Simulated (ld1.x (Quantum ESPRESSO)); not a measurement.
# An RRKJ potential for Er, from input to tests

Aim: build the potential from the settings below, then test how well it stands in for the atom: other configurations, scattering, ghost states and the plane-wave cutoff that it needs.

The numbers are computed with ld1.x (Quantum ESPRESSO) 7.5 (LDA (PW92), scalar-relativistic, spin-unpolarised reference atom).

### 1 The atom and the settings

Typed settings, in words:

* element: erbium (Er, Z = 68)
* type: norm-conserving RRKJ (Kleinman–Bylander form)
* frozen core: [Xe]
* valence charge: 14
* reference configuration: 4f12 5d0 6s1.5 6p0 (charge +0.5)
* partial waves: 6p (bound, empty): rc 3.40 bohr; 5d (bound, empty): rc 2.05 bohr; 4f (bound): rc 1.10 bohr; 6s (bound): rc 2.50 bohr
* local potential: the s channel
* core correction: Bessel-smoothed model core, default radius (core density twice the valence density)

### 2 Generation

File Er.in:

```
 &input
   title='Er', zed=68., rel=1, dft='PW', iswitch=3,
   config='[Xe] 4f12 5d0 6s1.5 6p0',
   nld=4, rlderiv=3.70, eminld=-2.0, emaxld=5.0, deld=0.02
 /
 &inputp
   pseudotype=2, tm=.false., lloc=0,
   nlcc=.true., new_core_ps=.true.,
   file_pseudopw='Er.UPF', file_wfcaegen='ae.wfc', file_wfcncgen='nc.wfc', file_beta='beta', file_chi='chi'
 /
4
6P  2  1   0.00   0.00  3.40  3.40  0.0
5D  3  2   0.00   0.00  2.05  2.05  0.0
4F  4  3  12.00   0.00  1.10  1.10  0.0
6S  1  0   1.50   0.00  2.50  2.50  0.0
 &test
   configts(1)='4f12 5d0 6s1.5 6p0'
 /
```

Run with:

```console
ld1.x < Er.in > Er.out
```

What the program wrote to Er.out (without the banner and most projector matrices):

```text
     Program LD1 v.7.5
     --------------------------- All-electron run ----------------------------

     Er
     scalar relativistic calculation

     atomic number is 68.00
     dft =PW   lsd =0 sic =0 latt =0  beta=0.20 tr2=1.0E-14
     Exchange-correlation= PW
                           (   1   4   0   0   0   0   0)
     mesh =1267 r(mesh) = 100.03222 a.u. xmin = -7.00 dx = 0.01250
     1 Ry =  13.60569312 eV, c = 137.03599908

     n l     nl                  e(Ry)          e(Ha)          e(eV)
     1 0     1S 1( 2.00)     -4213.5774     -2106.7887    -57328.6405
     2 0     2S 1( 2.00)      -708.1391      -354.0696     -9634.7238
     2 1     2P 1( 6.00)      -626.5871      -313.2935     -8525.1515
     3 0     3S 1( 2.00)      -158.8056       -79.4028     -2160.6601
     3 1     3P 1( 6.00)      -134.0014       -67.0007     -1823.1826
     4 0     4S 1( 2.00)       -31.4678       -15.7339      -428.1410
     4 1     4P 1( 6.00)       -23.3063       -11.6531      -317.0981
     3 2     3D 1(10.00)      -102.8991       -51.4496     -1400.0139
     5 0     5S 1( 2.00)        -4.0597        -2.0299       -55.2353
     5 1     5P 1( 6.00)        -2.1854        -1.0927       -29.7333
     4 2     4D 1(10.00)       -12.3751        -6.1875      -168.3716
     4 3     4F 1(12.00)        -0.4803        -0.2402        -6.5350
     5 2     5D 1( 0.00)        -0.2837        -0.1419        -3.8604
     6 0     6S 1( 1.50)        -0.4831        -0.2416        -6.5729
     6 1     6P 1( 0.00)        -0.2428        -0.1214        -3.3040

     final scf error:  9.6E-15 reached in  37 iterations

     Etot =  -26156.024851 Ry,  -13078.012425 Ha, -355870.847437 eV

     Ekin =   28354.342317 Ry,   14177.171158 Ha,  385780.480269 eV
     Encl =  -64196.175566 Ry,  -32098.087783 Ha, -873433.464425 eV
     Eh   =   10224.383809 Ry,    5112.191905 Ha,  139109.828477 eV
     Exc  =    -538.575410 Ry,    -269.287705 Ha,   -7327.691758 eV

     normalization and overlap integrals

     s(1S/1S) =  1.000000  <r> =   0.0204  <r2> =    0.0006  r(max) =   0.0128
     s(2S/2S) =  1.000000  <r> =   0.0865  <r2> =    0.0088  r(max) =   0.0728
     s(2P/2P) =  1.000000  <r> =   0.0767  <r2> =    0.0072  r(max) =   0.0596
     s(3S/3S) =  1.000000  <r> =   0.2256  <r2> =    0.0581  r(max) =   0.2081
     s(3P/3P) =  1.000000  <r> =   0.2247  <r2> =    0.0585  r(max) =   0.2030
     s(4S/4S) =  1.000000  <r> =   0.5084  <r2> =    0.2919  r(max) =   0.4750
     s(4P/4P) =  1.000000  <r> =   0.5394  <r2> =    0.3312  r(max) =   0.4931
     s(3D/3D) =  1.000000  <r> =   0.2039  <r2> =    0.0488  r(max) =   0.1662
     s(5S/5S) =  1.000000  <r> =   1.2524  <r2> =    1.7693  r(max) =   1.1113
     s(5P/5P) =  1.000000  <r> =   1.4969  <r2> =    2.5600  r(max) =   1.2751
     s(4D/4D) =  1.000000  <r> =   0.5841  <r2> =    0.3963  r(max) =   0.5120
     s(4F/4F) =  1.000000  <r> =   0.8296  <r2> =    0.9617  r(max) =   0.5056
     s(5D/5D) =  1.000000  <r> =   3.0358  <r2> =   11.4490  r(max) =   2.0503
     s(6S/6S) =  1.000000  <r> =   3.7543  <r2> =   15.9583  r(max) =   3.2155
     s(6P/6P) =  1.000000  <r> =   5.0735  <r2> =   29.2282  r(max) =   4.3405

     ------------------------ End of All-electron run ------------------------

     --------------------- Generating NC pseudopotential ---------------------

      Generating local pot.: lloc=0, matching radius rcloc =   2.5000

      Computing core charge for nlcc:

       r > 0.68 : true rho core
      Core charge pseudized with two Bessel functions
      Integrated core pseudo-charge :  35.64

      Wfc   6P  rcut= 3.423  Estimated cut-off energy=       14.47 Ry
      This function has    0 nodes for 0 < r <    3.423

      Wfc   5D  rcut= 2.025  Estimated cut-off energy=       55.96 Ry
      This function has    0 nodes for 0 < r <    2.025

      Wfc   4F  rcut= 1.111  Estimated cut-off energy=      240.12 Ry
      This function has    0 nodes for 0 < r <    1.111

     ------------------- End of pseudopotential generation -------------------

     [... the all-electron block is printed once more ...]


     Computing logarithmic derivative in   3.71271
     Computing logarithmic derivative in   3.71271
     Computing the partial wave expansion
       no projector for channel:   0
     R is outside the sphere for l=    1 j= 0.00
     R is outside the sphere for l=    2 j= 0.00
     R is outside the sphere for l=    3 j= 0.00

     ---------------------- Testing the pseudopotential ----------------------

     Er
     scalar relativistic calculation

     atomic number is 68.00   valence charge is 14.00
     dft =PW   lsd =0 sic =0 latt =0  beta=0.20 tr2=1.0E-14
     mesh =1267 r(mesh) = 100.03222 xmin = -7.00 dx = 0.01250

     n l     nl             e AE (Ry)        e PS (Ry)    De AE-PS (Ry)
     4 3     4F   1(12.00)       -0.48032       -0.48032        0.00000
     3 2     5D   1( 0.00)       -0.28374       -0.28374       -0.00000
     1 0     6S   1( 1.50)       -0.48310       -0.48310       -0.00000
     2 1     6P   1( 0.00)       -0.24284       -0.24284        0.00000

     eps = 8.0E-15  iter = 10

     Etot =  -26156.024851 Ry,  -13078.012425 Ha, -355870.847437 eV
     Etotps =  -294.016620 Ry,    -147.008310 Ha,   -4000.299908 eV

     Ekin =     378.766354 Ry,     189.383177 Ha,    5153.378778 eV
     Encl =    -304.232002 Ry,    -152.116001 Ha,   -4139.287255 eV
     Ehrt =     165.071675 Ry,      82.535838 Ha,    2245.914558 eV
     Ecxc =    -166.232669 Ry,     -83.116335 Ha,   -2261.710688 eV
     (Ecc =    -125.142314 Ry,     -62.571157 Ha,   -1702.647921 eV)
     Epseu=    -367.389978 Ry,    -183.694989 Ha,   -4998.595301 eV

     ---------------------- End of pseudopotential test ----------------------
```

Wall time 5.2 s (1 thread of Neoverse-V1, shared host). This counts the later configuration tests of the new file too.

All-electron and pseudo partial waves u(r) = r·R(r), from the program's wave files:

| r (bohr) | 6s AE | 6s PS | 4f AE | 4f PS |
| --- | --- | --- | --- | --- |
| 0.170 | -0.1133 | 0.0339 | 0.3551 | 0.0429 |
| 0.340 | 0.1361 | 0.0656 | 0.9520 | 0.4519 |
| 0.510 | 0.0955 | 0.0933 | 1.1170 | 1.1217 |
| 0.680 | -0.1107 | 0.1159 | 1.0332 | 1.3000 |
| 0.850 | -0.2452 | 0.1332 | 0.8826 | 0.9853 |
| 1.020 | -0.2682 | 0.1468 | 0.7332 | 0.7365 |
| 1.190 | -0.2098 | 0.1598 | 0.6044 | 0.6044 |
| 1.360 | -0.1072 | 0.1760 | 0.4986 | 0.4986 |
| 1.530 | 0.0120 | 0.1995 | 0.4131 | 0.4131 |
| 1.700 | 0.1306 | 0.2345 | 0.3442 | 0.3442 |
| 1.870 | 0.2389 | 0.2835 | 0.2887 | 0.2887 |
| 2.040 | 0.3324 | 0.3449 | 0.2436 | 0.2436 |
| 2.210 | 0.4096 | 0.4111 | 0.2068 | 0.2068 |
| 2.380 | 0.4707 | 0.4707 | 0.1765 | 0.1765 |
| 2.550 | 0.5169 | 0.5169 | 0.1514 | 0.1514 |
| 2.720 | 0.5498 | 0.5498 | 0.1305 | 0.1305 |
| 2.890 | 0.5711 | 0.5711 | 0.1130 | 0.1130 |
| 3.060 | 0.5825 | 0.5825 | 0.0982 | 0.0982 |
| 3.230 | 0.5855 | 0.5855 | 0.0857 | 0.0857 |
| 3.400 | 0.5816 | 0.5816 | 0.0750 | 0.0750 |
| 3.570 | 0.5719 | 0.5719 | 0.0658 | 0.0658 |
| 3.740 | 0.5577 | 0.5577 | 0.0578 | 0.0578 |
| 3.910 | 0.5399 | 0.5399 | 0.0509 | 0.0509 |
| 4.080 | 0.5194 | 0.5194 | 0.0449 | 0.0449 |
| 4.250 | 0.4968 | 0.4968 | 0.0397 | 0.0397 |
| 4.420 | 0.4728 | 0.4728 | 0.0351 | 0.0351 |

[end of part 1 of 2]
